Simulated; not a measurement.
# EuZn3 (AuCu3 type): the equilibrium volume, part 2 of 4

Aim: the volume at which the pressure of EuZn3 (AuCu3 type) vanishes. The cell was built by placing the elements on the sites of a structure type; the runs don't test whether it is the stable form.

DFT PBE+U (U_eff = 6 eV on Eu 4f), scalar-relativistic, plane waves, PAW. Earlier steps stand in the parts before.

**3. The same volume on a finer mesh (PBE+U, 4×4×4 mesh)**

Input file input.yaml:

```yaml
crystal:
  lattice:
    - [4.3065341438, 0.0, 0.0]
    - [0.0, 4.3065341438, 0.0]
    - [0.0, 0.0, 4.3065341438]
  atoms:
    - { symbol: Eu, position: [0.0, 0.0, 0.0], spin: 7.0 }
    - { symbol: Zn, position: [0.0, 0.5, 0.5] }
    - { symbol: Zn, position: [0.5, 0.5, 0.0] }
    - { symbol: Zn, position: [0.5, 0.0, 0.5] }
basis:
  ecutwfc: 420
  ecutrho_ratio: 4
kpoints:
  mp_grid: { grid: [4, 4, 4] }
hamiltonian:
  xc: pbe
  hubbard: { sites: [{ species: Eu, l: f, u_eff: 6.0 }] }
scf:
  occupations: { method: gaussian, width: 0.05 }
  lower_state_search: "off"
output:
  forces: true
  stress: true
  eigenvalues: true
  populations: true
  hubbard: { sites: [{ species: Eu, l: f }] }
magnetization:
  spin_polarized: true
checkpoint:
  read: start.run
  write: ck
  compress: false
  write_wavefunctions: false
  write_every: 100000
```

start.run holds the state that an earlier run reached from these same starting moments.

Command:

```
> dft run input.yaml --threads 2 --pin off --max-ram 2662MiB --backend cpu --events-out ev --progress --plain --runs-dir out
```

The program printed:

```text
Warning: RAYON_NUM_THREADS=2 ignored (pool sized by the plan → 2); use --threads N
Eu: projections on atomic orbitals take those of the free atom [Kr 4d10] 4f7 5s2 5p6 5d0 6s2, of charge +0.00 (hamiltonian.pseudopotentials.projection_atoms); the dataset's partial waves leave at most 1.0e-3 of an orbital's norm unspanned inside its sphere
Zn: projections on atomic orbitals take those of the free atom [Ar] 3d10 4s2, of charge +0.00 (hamiltonian.pseudopotentials.projection_atoms); the dataset's partial waves leave at most 6.8e-7 of an orbital's norm unspanned inside its sphere
Engine: dft, aarch64-unknown-linux-gnu
Pseudopotentials: kind: paw
Pseudopotential: Eu, paw, valence charge 17, recommended cutoff 420 eV (normal), Eu.paw
Pseudopotential: Zn, paw, valence charge 12, recommended cutoff 420 eV (normal), Zn.paw
Functional definition: PBE
  parameter kappa = 0.804
  parameter beta = 0.06672455060314922
  exchange = pbe_x(kappa = kappa, mu = beta*pi^2/3)
  correlation = pbe_c(beta = beta)
Crystal: 4 atoms, lattice volume = 79.870 Å³
Basis set: ecut = 420 eV, 1551 PW (Γ), exchange–correlation on 60×60×60 points (8 copies of the dense FFT grid, shifted against one another)
Bands: 36, of which v1, the nominal top of the filled ones, is band 27 counted from 1 (26 counted from 0)
Symmetry: 48 space group operations
Space group: Pm-3m (ITA 221), of the structure as read, at distance tolerance 4.3e-5 Å
Magnetic group: BNS 221.92 (UNI 1594), of the structure as read, at distance tolerance 4.3e-5 Å
k-points: 10 of 64
Non-local potential: Eu, projectors of the file, l = 0: 3, l = 1: 2, l = 2: 2, l = 3: 3
Non-local potential: Zn, projectors of the file, l = 0: 2, l = 1: 2, l = 2: 3, l = 3: 1
PAW form: soft (Blöchl's): semilocal exchange-correlation on the pseudo side does not see the compensation charge
PAW one-centre angular grid: Eu, 590 points (default); XC on 64 Gauss nodes
PAW one-centre angular grid: Zn, 590 points (default); XC on 64 Gauss nodes
Initial density: read from a saved state, or passed on in memory by an earlier SCF of this step, an earlier step, the calling program or the single point that the run made first
Stability of the state it starts from, as read at its close in the collinear treatment: not read negative (Ritz values of 1 − χ₀K, real part plus size of imaginary part, from 0.92 to 3.8, by its mixing steps under the symmetry group of the SCF that read it); nothing settles its magnetic order
Starting moments: Σ|m| = 7 μB on 1 of 4 sites; this step starts from the density that it was given
Initial wavefunctions: pseudopotential atomic-orbital guess
Functional: x = pbe(κ = 0.804, μ = 0.2195149727645171), c = pbe(β = 0.06672455060314922)
iter 1 solved again at ethr=5.05e-5 eV; its pass at ethr=3.10e-3 eV (dr2=2.68e-2 eV) is discarded
SCF iter   1: F=—  HF=-18723.430699 eV  |F-HF|=—  |Δ(HF+E_count)|=         —  Δρ=2.23e-3 (↑1.90e-3 ↓2.23e-3)  dr2=2.71e-2  dr2_m=5.62e-4  M=7.615 μB ∫|m|=7.668 μB  β_m=0.30  ethr=5.05e-5  ⟨swp⟩=1.6  Hψ=4208  notcnv=0
preconditioner: auto → Kerker (q_TF=auto, 2.548 Å⁻¹)  [metal: Δε(μ)=0.041 eV  Ē_g=11.930 eV  σ=0.050 eV  W_gap=0.38  n_scr=26 (ndim 8)  ℏωp=29.7 eV  f_vac=0.000  D(μ)=5.61/eV (n_scr^D=56)]
spin=Collinear: Kerker preconditioning applied to the charge; magnetization (m = ρ↑ − ρ↓) channel mixes plain (no charge-response kernel on spin).
SCF iter   2: F=—  HF=-18723.429257 eV  |F-HF|=—  |Δ(HF+E_count)|=   1.44e-3  Δρ=1.80e-3 (↑1.55e-3 ↓1.80e-3)  dr2=1.63e-2  dr2_m=4.85e-4  M=7.654 μB ∫|m|=7.698 μB  β_m=0.56  ethr=5.05e-5  ⟨swp⟩=1.4  Hψ=738  notcnv=0
SCF iter   3: F=—  HF=-18723.429146 eV  |F-HF|=—  |Δ(HF+E_count)|=   1.11e-4  Δρ=9.25e-4 (↑9.25e-4 ↓6.01e-4)  dr2=1.39e-3  dr2_m=2.25e-4  M=7.767 μB ∫|m|=7.791 μB  β_m=0.55  ethr=3.08e-5  ⟨swp⟩=2.1  Hψ=978  notcnv=0
SCF iter   4: F=—  HF=-18723.429287 eV  |F-HF|=—  |Δ(HF+E_count)|=   1.42e-4  Δρ=3.06e-4 (↑2.09e-4 ↓3.06e-4)  dr2=1.34e-4  dr2_m=2.69e-5  M=7.778 μB ∫|m|=7.802 μB  β_m=0.62  ethr=2.63e-6  ⟨swp⟩=2.2  Hψ=1250  notcnv=0
SCF iter   5: F=—  HF=-18723.429404 eV  |F-HF|=—  |Δ(HF+E_count)|=   1.16e-4  Δρ=1.33e-4 (↑1.13e-4 ↓1.33e-4)  dr2=1.35e-5  dr2_m=7.33e-6  M=7.780 μB ∫|m|=7.803 μB  β_m=0.81  ethr=2.54e-7  ⟨swp⟩=2.0  Hψ=1196  notcnv=0
SCF iter   6: F=—  HF=-18723.429428 eV  |F-HF|=—  |Δ(HF+E_count)|=   2.44e-5  Δρ=2.67e-5 (↑2.48e-5 ↓2.67e-5)  dr2=1.39e-6  dr2_m=2.41e-7  M=7.780 μB ∫|m|=7.803 μB  β_m=0.87  ethr=2.54e-8  ⟨swp⟩=2.0  Hψ=1242  notcnv=0
SCF iter   7: F=—  HF=-18723.429429 eV  |F-HF|=—  |Δ(HF+E_count)|=   9.93e-7  Δρ=9.70e-6 (↑9.70e-6 ↓8.63e-6)  dr2=1.89e-7  dr2_m=1.59e-8  M=7.780 μB ∫|m|=7.803 μB  β_m=0.94  ethr=2.62e-9  ⟨swp⟩=2.2  Hψ=1215  notcnv=0
SCF iter   8: F=—  HF=-18723.429429 eV  |F-HF|=—  |Δ(HF+E_count)|=   2.38e-7  Δρ=1.07e-5 (↑1.07e-5 ↓1.04e-5)  dr2=1.98e-7  dr2_m=5.28e-9  M=7.780 μB ∫|m|=7.803 μB  β_m=0.70  ethr=1.89e-10  ⟨swp⟩=6.4  Hψ=3324  notcnv=0
SCF iter   9: F=-18723.429429 eV  HF=-18723.429429 eV  |F-HF|=4.87e-10  |Δ(HF+E_count)|=   1.08e-7  Δρ=2.29e-6 (↑2.29e-6 ↓1.79e-6)  dr2=1.07e-8  dr2_m=1.21e-9  M=7.780 μB ∫|m|=7.803 μB  ethr=1.89e-10  ⟨swp⟩=3.0  Hψ=2795  notcnv=0
SCF 1 converged in 9 iterations: F = -18723.429429 eV  dr2 = 1.07e-8
SCF converged after 9 iterations
Magnetization: 7.7802 μB (30.3901 up, 22.6099 down)
Absolute magnetization: 7.8087 μB (∫|ρ↑−ρ↓|, with the PAW one-centre terms)
Spin contamination: 0.0149 ħ² per cell (⟨S²⟩ above its minimum at these occupations)
Per-site moments (μB) at R_I (Å): [(6.95023389576428, 1.256136542303108), (0.09247674777327919, 1.256136542303108), (0.09247674777327733, 1.256136542303108), (0.09247674777327919, 1.256136542303108)]
Free energy (F): -18723.429429 eV
Harris-Foulkes:  -18723.429429 eV  (|F-HF|=4.87e-10)
Internal energy: -18723.426217 eV  (E = F + TS)
E sigma→0 (E₀):  -18723.427823 eV
Entropy (-TS):   -0.003213 eV (-0.803 meV/atom)
Fermi energy:    10.972095 eV
--- Per-component energies (eV) ---
  E_band       = 136.810734
  E_kinetic    = 750.562762
  E_local      = -6603.286126  (includes V_loc(G=0)·N_el)
  E_nonlocal   = 2303.311807
  E_hartree    = 2732.492890
  E_xc         = -591.982444
  E_vxc        = -362.489546  (∫ρ·V_xc dr)
  E_hubbard    = 0.225640  (on-site DFT+U / exact-exchange correction)
  E_vhub       = -20.384490  (the Hubbard potential's part of the band-sum identity)
  E_paw        = -11861.223622  (= ΣΔE_a)
  E_vpaw       = -1395.890853  (= ΣTr[D̂ρ^β])
  E_aug_tail   = -0.001072  (compensation charges beyond the density's cutoff)
  E_ewald      = -5453.526052
  E_smearing   = -0.003213  (= −TS)
  E_closure    = 0.000000  (closes the sum)
  Σ components = -18723.429429   (vs F -18723.429429, Δ=0.00e0)
--- Forces (eV/Å), atoms counted from 1 ---
  atom   1  Eu    -0.00000000     0.00000000     0.00000000
  atom   2  Zn     0.00000000     0.00000000     0.00000000
  atom   3  Zn     0.00000000    -0.00000000     0.00000000
  atom   4  Zn    -0.00000000    -0.00000000    -0.00000000
  max |Σ_I F_I| component: 7.40e-29 eV/Å
--- Stress (GPa, compression-positive) ---
        5.153290       0.000000       0.000000
       -0.000000       5.153290       0.000000
        0.000000       0.000000       5.153290
  P = ⅓ Tr σ = 5.1533 GPa (51.533 kbar)
--- Band table (eV; the first three rows and the last of 20) ---
  k-point 0 ↑: bands = ["-29.3883", "-8.3081", "-8.3081", "-8.3081", "2.7046", "3.3395", "3.3395", "3.3520", "3.3520", "3.3520", "3.3613", "3.7231", "3.7231", "3.7231", "3.9276", "3.9276", "3.9971", "4.0846", "4.0846", "4.0846", "8.6586", "8.6586", "8.6586", "8.7291", "8.7291", "8.7291", "8.8553", "9.4770", "9.4770", "11.4996", "11.4996", "11.4996", "14.6039", "14.6039", "14.6039", "15.9520"]
[... 3 lines left out ...]
Occupation matrices written to <dir>
--- Löwdin populations: 4 sites ---
  site symbol       q [e]    m [muB]
     0     Eu     18.7145     7.6565
     1     Zn     11.1783    -0.0167
     2     Zn     11.1783    -0.0167
     3     Zn     11.1783    -0.0167
  spilling = 0.014160 (of n_electrons = 53.000000)
--- Occupation matrices: 1 shell (run DFT+U table (all-electron-ortho-atomic); ε = 2.19e-4) ---
  Eu0 f_4F: site group Oh (m-3m)
  Eu0 f_4F up     Tr n = 6.9347  λ = 0.990 0.990 0.990 0.991 0.991 0.991 0.991  [3× z(x2-y2) 0.33 (T2u 1.00) T2u(1.00) | xyz 1.00 (A2u 1.00) A2u(1.00) | 3× z3 0.33 (T1u 1.00) T1u(1.00)]
  Eu0 f_4F dn     Tr n = 0.0105  λ = 0.001 0.001 0.001 0.002 0.002 0.002 0.002  [3× z3 0.33 (T1u 1.00) T1u(1.00) | 3× z(x2-y2) 0.33 (T2u 1.00) T2u(1.00) | xyz 1.00 (A2u 1.00) A2u(1.00)]
  Tr n, λ and their labels are of the run-group-symmetrised matrices; stabiliser: 48 of 96 elements of G0×{1,Θ} (closed), max defect 4.0e-15 at τ = 4.7e-5
```

Wall time 3.1 s (2 threads of Arm Neoverse V2, shared host); peak memory 0.4 GiB.

Read off: volume 19.968 Å³/atom, pressure 5.15 GPa, no gap, spin moments in the atoms' spheres Eu 6.95; Zn 0.09 μB.

**4. Volume 20.653 Å³/atom (PBE+U, 4×4×4 mesh)**

Input file input.yaml:

```yaml
crystal:
  lattice:
    - [4.3552972837, 0.0, 0.0]
    - [0.0, 4.3552972837, 0.0]
    - [0.0, 0.0, 4.3552972837]
  atoms:
    - { symbol: Eu, position: [0.0, 0.0, 0.0], spin: 7.65 }
    - { symbol: Zn, position: [0.0, 0.5, 0.5] }
    - { symbol: Zn, position: [0.5, 0.5, 0.0] }
    - { symbol: Zn, position: [0.5, 0.0, 0.5] }
basis:
  ecutwfc: 420
  ecutrho_ratio: 4
kpoints:
  mp_grid: { grid: [4, 4, 4] }
hamiltonian:
  xc: pbe
  hubbard:
    sites:
      - { species: Eu, l: f, u_eff: 6.0, starting_ns: start.occupation_matrices }
    ns_hold: { iters: 6 }
scf:
  occupations: { method: gaussian, width: 0.05 }
  lower_state_search: "off"
output:
  forces: true
  stress: true
  eigenvalues: true
  populations: true
  hubbard: { sites: [{ species: Eu, l: f }] }
magnetization:
  spin_polarized: true
```

start.occupation_matrices holds the open shells' occupation matrices from the neighbouring geometry.

Command:

```
> dft run input.yaml --threads 2 --pin off --max-ram 2662MiB --backend cpu --events-out ev --progress --plain --runs-dir out
```

The program printed:

```text
Warning: RAYON_NUM_THREADS=2 ignored (pool sized by the plan → 2); use --threads N
Eu: projections on atomic orbitals take those of the free atom [Kr 4d10] 4f7 5s2 5p6 5d0 6s2, of charge +0.00 (hamiltonian.pseudopotentials.projection_atoms); the dataset's partial waves leave at most 1.0e-3 of an orbital's norm unspanned inside its sphere
Zn: projections on atomic orbitals take those of the free atom [Ar] 3d10 4s2, of charge +0.00 (hamiltonian.pseudopotentials.projection_atoms); the dataset's partial waves leave at most 6.8e-7 of an orbital's norm unspanned inside its sphere
hamiltonian.hubbard.sites[].starting_ns: atoms 0 take their starting occupation matrices from start.occupation_matrices, whose run converged (SHA-256 )
[... 9 set-up lines as earlier in the session ...]
Crystal: 4 atoms, lattice volume = 82.614 Å³
Basis set: ecut = 420 eV, 1575 PW (Γ), exchange–correlation on 60×60×60 points (8 copies of the dense FFT grid, shifted against one another)
Bands: 37, of which v1, the nominal top of the filled ones, is band 27 counted from 1 (26 counted from 0)
[... 1 set-up line as earlier in the session ...]
Space group: Pm-3m (ITA 221), of the structure as read, at distance tolerance 4.4e-5 Å
Magnetic group: BNS 221.92 (UNI 1594), of the structure as read, at distance tolerance 4.4e-5 Å
k-points: 10 of 64
[... 6 set-up lines as earlier in the session ...]
Starting moments: Σ|m| = 7.65 μB on 1 of 4 sites
[... 2 set-up lines as earlier in the session ...]
SCF iter   1: F=—  HF=-18723.106579 eV  |F-HF|=—  |Δ(HF+E_count)|=         —  Δρ=2.11e-1 (↑2.11e-1 ↓1.60e-1)  dr2=7.31e0  dr2_m=2.55e1  M=8.600 μB ∫|m|=8.606 μB  β_m=1.00  ethr=3.10e-3  ⟨swp⟩=7.0  Hψ=3318  notcnv=0
preconditioner: auto → Kerker (q_TF=auto, 2.534 Å⁻¹)  [metal: Δε(μ)=0.014 eV  Ē_g=10.213 eV  σ=0.050 eV  W_gap=0.15  n_scr=26 (ndim 8)  ℏωp=29.2 eV  f_vac=0.000  D(μ)=5.97/eV (n_scr^D=80)]
spin=Collinear: Kerker preconditioning applied to the charge; magnetization (m = ρ↑ − ρ↓) channel mixes plain (no charge-response kernel on spin).
SCF iter   2: F=—  HF=-18716.480157 eV  |F-HF|=—  |Δ(HF+E_count)|=    6.63e0  Δρ=3.87e-2 (↑3.87e-2 ↓1.98e-2)  dr2=2.24e0  dr2_m=4.92e-1  M=8.157 μB ∫|m|=8.172 μB  β_m=1.00  ethr=3.10e-3  ⟨swp⟩=3.5  Hψ=2038  notcnv=0  defer=34
preconditioner: auto → Resta (q_TF=auto, 2.534 Å⁻¹)  ε∞=8.0  [insulator: Δε(μ)=0.121 eV  Ē_g=11.014 eV  σ=0.050 eV  W_gap=0.83  n_scr=26 (ndim 8)  ℏωp=29.2 eV  f_vac=0.000  D(μ)=1.62/eV (n_scr^D=6)  ε∞_Penn≈8.0]
spin=Collinear: Resta preconditioning applied to the charge; magnetization (m = ρ↑ − ρ↓) channel mixes plain (no charge-response kernel on spin).
SCF iter   3: F=—  HF=-18718.597641 eV  |F-HF|=—  |Δ(HF+E_count)|=    2.12e0  Δρ=8.82e-3 (↑8.82e-3 ↓6.97e-3)  dr2=5.51e-1  dr2_m=3.71e-3  M=8.031 μB ∫|m|=8.041 μB  β_m=1.00  ethr=3.10e-3  ⟨swp⟩=3.1  Hψ=1206  notcnv=0  defer=59
SCF iter   4: F=—  HF=-18720.834592 eV  |F-HF|=—  |Δ(HF+E_count)|=    2.24e0  Δρ=1.05e-2 (↑1.05e-2 ↓3.13e-3)  dr2=5.10e-2  dr2_m=2.70e-2  M=7.781 μB ∫|m|=7.808 μB  β_m=0.30  ethr=1.04e-3  ⟨swp⟩=3.5  Hψ=1732  notcnv=0  defer=67
SCF iter   5: F=—  HF=-18722.316358 eV  |F-HF|=—  |Δ(HF+E_count)|=    1.48e0  Δρ=4.81e-3 (↑2.74e-3 ↓4.81e-3)  dr2=2.94e-2  dr2_m=3.00e-3  M=7.781 μB ∫|m|=7.812 μB  β_m=1.00  ethr=9.61e-5  ⟨swp⟩=3.4  Hψ=1671  notcnv=0  defer=63
SCF iter   6: F=—  HF=-18722.935986 eV  |F-HF|=—  |Δ(HF+E_count)|=   6.20e-1  Δρ=2.34e-3 (↑1.83e-3 ↓2.34e-3)  dr2=6.38e-3  dr2_m=5.36e-4  M=7.779 μB ∫|m|=7.805 μB  β_m=1.00  ethr=5.54e-5  ⟨swp⟩=2.9  Hψ=1423  notcnv=0  defer=63
SCF iter   7: F=—  HF=-18723.288853 eV  |F-HF|=—  |Δ(HF+E_count)|=   3.53e-1  Δρ=1.26e-2 (↑1.26e-2 ↓6.71e-4)  dr2=1.25e-1  dr2_m=2.89e-2  M=7.762 μB ∫|m|=7.784 μB  β_m=0.30  ethr=1.20e-5  ⟨swp⟩=3.5  Hψ=1745  notcnv=0  defer=63
Mixer restart at iter 7: flushing history
SCF iter   8: F=—  HF=-18723.378962 eV  |F-HF|=—  |Δ(HF+E_count)|=         —  Δρ=7.14e-4 (↑7.14e-4 ↓6.64e-4)  dr2=8.41e-5  dr2_m=3.21e-4  M=7.778 μB ∫|m|=7.803 μB  β_m=1.00  ethr=1.20e-5  ⟨swp⟩=3.3  Hψ=1638  notcnv=0  defer=61
SCF iter   9: F=—  HF=-18723.443226 eV  |F-HF|=—  |Δ(HF+E_count)|=   6.43e-2  Δρ=4.11e-4 (↑4.11e-4 ↓3.67e-4)  dr2=4.94e-5  dr2_m=9.24e-5  M=7.777 μB ∫|m|=7.802 μB  β_m=1.00  ethr=1.59e-7  ⟨swp⟩=3.4  Hψ=1656  notcnv=0  defer=61
SCF iter  10: F=—  HF=-18723.473056 eV  |F-HF|=—  |Δ(HF+E_count)|=   2.98e-2  Δρ=5.58e-4 (↑5.58e-4 ↓2.38e-4)  dr2=1.09e-4  dr2_m=1.09e-4  M=7.776 μB ∫|m|=7.801 μB  β_m=0.30  ethr=9.32e-8  ⟨swp⟩=3.0  Hψ=1686  notcnv=0  defer=61
Mixer restart at iter 10: flushing history
spin-set hold released at iteration 10 (site moments contracting): the magnetisation degrees of freedom join the quasi-Newton model from the next iteration; the mixer history was flushed
SCF iter  11: F=—  HF=-18723.486977 eV  |F-HF|=—  |Δ(HF+E_count)|=   1.39e-2  Δρ=3.19e-4 (↑1.87e-4 ↓3.19e-4)  dr2=3.88e-5  dr2_m=3.98e-5  M=7.776 μB ∫|m|=7.801 μB  β_m=0.65  ethr=9.32e-8  ⟨swp⟩=2.9  Hψ=1268  notcnv=0  defer=61
SCF iter  12: F=—  HF=-18723.501934 eV  |F-HF|=—  |Δ(HF+E_count)|=   1.50e-2  Δρ=1.74e-3 (↑1.74e-3 ↓1.50e-4)  dr2=1.85e-3  dr2_m=6.69e-4  M=7.773 μB ∫|m|=7.797 μB  β_m=0.48  ethr=7.33e-8  ⟨swp⟩=3.1  Hψ=1899  notcnv=0  defer=61
SCF iter  13: F=—  HF=-18723.501220 eV  |F-HF|=—  |Δ(HF+E_count)|=   7.14e-4  Δρ=2.77e-4 (↑2.77e-4 ↓1.78e-4)  dr2=7.20e-6  dr2_m=3.88e-5  M=7.774 μB ∫|m|=7.799 μB  β_m=0.74  ethr=7.33e-8  ⟨swp⟩=2.8  Hψ=1535  notcnv=0  defer=61
SCF iter  14: F=—  HF=-18723.501235 eV  |F-HF|=—  |Δ(HF+E_count)|=   1.58e-5  Δρ=1.07e-4 (↑1.07e-4 ↓4.74e-5)  dr2=2.85e-6  dr2_m=4.34e-6  M=7.774 μB ∫|m|=7.799 μB  β_m=0.87  ethr=1.36e-8  ⟨swp⟩=2.3  Hψ=1222  notcnv=0  defer=61
SCF iter  15: F=—  HF=-18723.501237 eV  |F-HF|=—  |Δ(HF+E_count)|=   1.16e-6  Δρ=2.58e-5 (↑2.54e-5 ↓2.58e-5)  dr2=1.14e-6  dr2_m=7.92e-9  M=7.774 μB ∫|m|=7.799 μB  β_m=0.63  ethr=5.37e-9  ⟨swp⟩=2.0  Hψ=1167  notcnv=0  defer=61
SCF iter  16: F=-18723.501236 eV  HF=-18723.501236 eV  |F-HF|=2.36e-9  |Δ(HF+E_count)|=   8.87e-7  Δρ=3.39e-6 (↑3.34e-6 ↓3.39e-6)  dr2=2.30e-8  dr2_m=1.97e-9  M=7.774 μB ∫|m|=7.799 μB  ethr=1.89e-10  ⟨swp⟩=11.0  Hψ=4131  notcnv=0
SCF 1 converged in 16 iterations: F = -18723.501236 eV  dr2 = 2.30e-8
SCF converged after 16 iterations
Magnetization: 7.7743 μB (30.3871 up, 22.6129 down)
Absolute magnetization: 7.8042 μB (∫|ρ↑−ρ↓|, with the PAW one-centre terms)
Spin contamination: 0.0149 ħ² per cell (⟨S²⟩ above its minimum at these occupations)
Per-site moments (μB) at R_I (Å): [(6.959817562440456, 1.2703598503973934), (0.0912127912455945, 1.2703598503973934), (0.09121279124559553, 1.2703598503973934), (0.09121279124559402, 1.2703598503973934)]
Free energy (F): -18723.501236 eV
Harris-Foulkes:  -18723.501236 eV  (|F-HF|=2.36e-9)
Internal energy: -18723.496275 eV  (E = F + TS)
E sigma→0 (E₀):  -18723.498755 eV
Entropy (-TS):   -0.004961 eV (-1.240 meV/atom)
Fermi energy:    10.524082 eV
--- Per-component energies (eV) ---
  E_band       = 114.026815
  E_kinetic    = 748.641614
  E_local      = -6702.598875  (includes V_loc(G=0)·N_el)
  E_nonlocal   = 2304.751542
  E_hartree    = 2771.177876
  E_xc         = -590.884455
  E_vxc        = -361.015735  (∫ρ·V_xc dr)
  E_hubbard    = 0.209636  (on-site DFT+U / exact-exchange correction)
  E_vhub       = -20.428450  (the Hubbard potential's part of the band-sum identity)
  E_paw        = -11862.325755  (= ΣΔE_a)
  E_vpaw       = -1397.673464  (= ΣTr[D̂ρ^β])
  E_aug_tail   = -0.001025  (compensation charges beyond the density's cutoff)
  E_ewald      = -5392.466833
  E_smearing   = -0.004961  (= −TS)
  E_closure    = 0.000000  (closes the sum)
  Σ components = -18723.501236   (vs F -18723.501236, Δ=0.00e0)
--- Specified on-site occupations, and those of the state reported ---
  electrons in the specified blocks: 6.9452 specified, 6.9492 found
  site 0 (l=f) ↑: largest change of an orbital's occupation 0.0008; electrons 6.9347 specified, 6.9394 found; spectral distance 0.0018
  site 0 (l=f) ↓: largest change of an orbital's occupation 0.0002; electrons 0.0105 specified, 0.0098 found; spectral distance 0.0003
--- Forces (eV/Å), atoms counted from 1 ---
  atom   1  Eu    -0.00000000     0.00000000    -0.00000000
  atom   2  Zn     0.00000000    -0.00000000    -0.00000000
  atom   3  Zn     0.00000000    -0.00000000     0.00000000
  atom   4  Zn     0.00000000    -0.00000000     0.00000000
  max |Σ_I F_I| component: 1.32e-28 eV/Å
--- Stress (GPa, compression-positive) ---
        3.291941       0.000000       0.000000
        0.000000       3.291941       0.000000
        0.000000       0.000000       3.291941
  P = ⅓ Tr σ = 3.2919 GPa (32.919 kbar)
--- Band table (eV; the first three rows and the last of 20) ---
  k-point 0 ↑: bands = ["-29.8806", "-8.7895", "-8.7895", "-8.7895", "2.4181", "2.9599", "2.9599", "2.9655", "2.9655", "2.9655", "2.9735", "3.3094", "3.3094", "3.3094", "3.5004", "3.5004", "3.5654", "3.6476", "3.6476", "3.6476", "8.1975", "8.1975", "8.1975", "8.2632", "8.2632", "8.2632", "8.3784", "9.0181", "9.0181", "11.0209", "11.0209", "11.0209", "14.0809", "14.0809", "14.0809", "15.3591", "16.3312"]
[... 3 lines left out ...]
Occupation matrices written to <dir>
--- Löwdin populations: 4 sites ---
  site symbol       q [e]    m [muB]
     0     Eu     18.6420     7.6415
     1     Zn     11.1952    -0.0174
     2     Zn     11.1952    -0.0174
     3     Zn     11.1952    -0.0174
  spilling = 0.014575 (of n_electrons = 53.000000)
--- Occupation matrices: 1 shell (run DFT+U table (all-electron-ortho-atomic); ε = 2.90e-4) ---
  Eu0 f_4F: site group Oh (m-3m)
  Eu0 f_4F up     Tr n = 6.9394  λ = 0.991 0.991 0.991 0.992 0.992 0.992 0.992  [3× z(x2-y2) 0.33 (T2u 1.00) T2u(1.00) | xyz 1.00 (A2u 1.00) A2u(1.00) | 3× z3 0.33 (T1u 1.00) T1u(1.00)]
  Eu0 f_4F dn     Tr n = 0.0098  λ = 0.001 0.001 0.001 0.001 0.001 0.001 0.002  [3× z3 0.33 (T1u 1.00) T1u(1.00) | 3× z(x2-y2) 0.33 (T2u 1.00) T2u(1.00) | xyz 1.00 (A2u 1.00) A2u(1.00)]
  specified occupation → Eu0 f_4F up: matrix, ‖Δ‖_F = 0.0018, Tr Δ = -0.0047, displaced = 0.0024, d_λ = 0.0018; orbital distance = 0.0000
  specified occupation → Eu0 f_4F dn: matrix, ‖Δ‖_F = 0.0003, Tr Δ = +0.0007, displaced = 0.0004, d_λ = 0.0003; orbital distance = 0.0000
  Tr n, λ and their labels are of the run-group-symmetrised matrices; stabiliser: 48 of 96 elements of G0×{1,Θ} (closed), max defect 4.0e-15 at τ = 6.2e-5
```

Run time: 4.5 s. Hardware: 2 threads of Arm Neoverse V2, shared host; peak memory 0.41 GiB.

This gives: volume 20.653 Å³/atom, pressure 3.29 GPa, no gap, spin moments in the atoms' spheres Eu 6.96; Zn 0.09 μB.

[end of part 2 of 4]
